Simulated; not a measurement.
# NiAgP: one candidate structure

Where does NiAgP go from the start given, matlockite type (P4/nmm, No. 129)?

Program: an electronic-structure code. Level of theory: DFT PBE, scalar-relativistic, plane waves, PAW. These are calculated values, not measurements.

**1. Starting point**

It takes space group P4/nmm (No. 129, tetragonal). Conventional cell: a = 3.648 Å, b = 3.648 Å, c = 6.420 Å, α = 90.00°, β = 90.00°, γ = 90.00°. Ni (site symmetry 4mm) is surrounded by 4 P at 2.25 Å. Ag (site symmetry 4mm) is surrounded by 5 Ni at 2.74 to 2.84 Å and 4 P at 2.90 Å. P (site symmetry -4m2) is surrounded by 4 Ni at 2.25 Å and 4 P at 2.58 Å and 4 Ag at 2.90 Å.

Structure file:

```
CELL_PARAMETERS angstrom
3.64790 0.00000 0.00000
0.00000 3.64790 0.00000
0.00000 0.00000 6.41985
ATOMIC_POSITIONS crystal
Ni 0.50000 0.00000 0.20550
Ni 0.00000 0.50000 0.79450
Ag 0.50000 0.00000 0.64850
Ag 0.00000 0.50000 0.35150
P 0.00000 0.00000 0.00000
P 0.50000 0.50000 0.00000
```

**2. Quick check of gap, pressure and forces**

input.yaml reads:

```yaml
crystal:
  lattice:
    - [3.6478993507, 0.0, 0.0]
    - [0.0, 3.6478993507, 0.0]
    - [0.0, 0.0, 6.4198480025]
  atoms:
    - { symbol: Ni, position: [0.5, 0.0, 0.2055], spin: 2.0 }
    - { symbol: Ni, position: [0.0, 0.5, 0.7945], spin: 2.0 }
    - { symbol: Ag, position: [0.5, 0.0, 0.6485] }
    - { symbol: Ag, position: [0.0, 0.5, 0.3515] }
    - { symbol: P, position: [0.0, 0.0, 0.0] }
    - { symbol: P, position: [0.5, 0.5, 0.0] }
basis:
  ecutwfc: 420
kpoints:
  mp_grid: { grid: [6, 6, 4] }
hamiltonian:
  xc: pbe
scf:
  occupations: { method: gaussian, width: 0.1 }
  lower_state_search: "off"
output:
  forces: true
  stress: true
  eigenvalues: true
  populations: true
magnetization:
  spin_polarized: true
```

Launch:

```
$ dft run input.yaml --threads 1 --pin off --max-ram 2560MiB --backend cpu --events-out ev --progress --plain --runs-dir out
```

What it wrote, shortened:

```text
Warning: RAYON_NUM_THREADS=1 ignored (pool sized by the plan → 1); use --threads N
[...]
Pseudopotentials: kind: paw
Pseudopotential: Ni, paw, valence charge 18, recommended cutoff 420 eV (normal), Ni.paw
Pseudopotential: Ag, paw, valence charge 19, recommended cutoff 420 eV (normal), Ag.paw
Pseudopotential: P, paw, valence charge 5, recommended cutoff 420 eV (normal), P.paw
Functional definition: PBE
[...]
Crystal: 6 atoms, lattice volume = 85.430 Å³
Basis set: ecut = 420 eV, 1669 PW (Γ), exchange–correlation on 50×50×90 points (8 copies of the dense FFT grid, shifted against one another)
Bands: 53, of which v1, the nominal top of the filled ones, is band 42 counted from 1 (41 counted from 0)
Symmetry: 16 space group operations
Space group: P4/nmm (ITA 129), of the structure as read, at distance tolerance 4.4e-5 Å
[...]
WARN: the starting moments were not kept: the SCF closed with an absolute magnetisation of 5.3e-6 μB, where they sum to 4 μB in size (2 sites). That is at most 0.1 of that sum. Measured as dr2_m measures the in/out step, that magnetisation stands 1.3e-11 eV from none, at or under the [...]
--- Forces (eV/Å), atoms counted from 1 ---
  atom   1  Ni     0.00000000     0.00000000     0.02002247
  atom   2  Ni     0.00000000     0.00000000    -0.02002247
  atom   3  Ag     0.00000000     0.00000000    -1.44250834
  atom   4  Ag     0.00000000     0.00000000     1.44250834
  atom   5  P      0.00000000     0.00000000     0.00000000
  atom   6  P      0.00000000     0.00000000     0.00000000
[...]
--- Stress (GPa, compression-positive) ---
        5.362877       0.000000       0.000000
        0.000000       5.362877       0.000000
        0.000000       0.000000       5.713791
  P = ⅓ Tr σ = 5.4798 GPa (54.798 kbar)
--- Band table (eV; the first three rows and the last of 60) ---
[...]
--- Löwdin populations: 6 sites ---
  site symbol       q [e]    m [muB]
     0     Ni     17.6254    -0.0000
     1     Ni     17.6254    -0.0000
     2     Ag     18.7355     0.0000
     3     Ag     18.7355     0.0000
     4      P      5.1927    -0.0000
     5      P      5.1927    -0.0000
  spilling = 0.010630 (of n_electrons = 84.000000)
```

Wall time 38 s (1 thread of Arm Neoverse V2, shared host); peak memory 0.48 GiB.

By site:

```tsv
atom	Löwdin electrons
Ni1	17.63
Ni2	17.63
Ag3	18.74
Ag4	18.74
P5	5.19
P6	5.19
```

The Löwdin counts miss 0.89 of the 84 electrons, which the atomic orbitals do not span, so they are no charges.

From the probe: pressure 5.5 GPa, largest force 1.44 eV/Å, gap on this mesh none (metal). Stress or forces are large, so a loose relaxation on a coarse mesh comes first.

(Continued in part 2 of 3.)
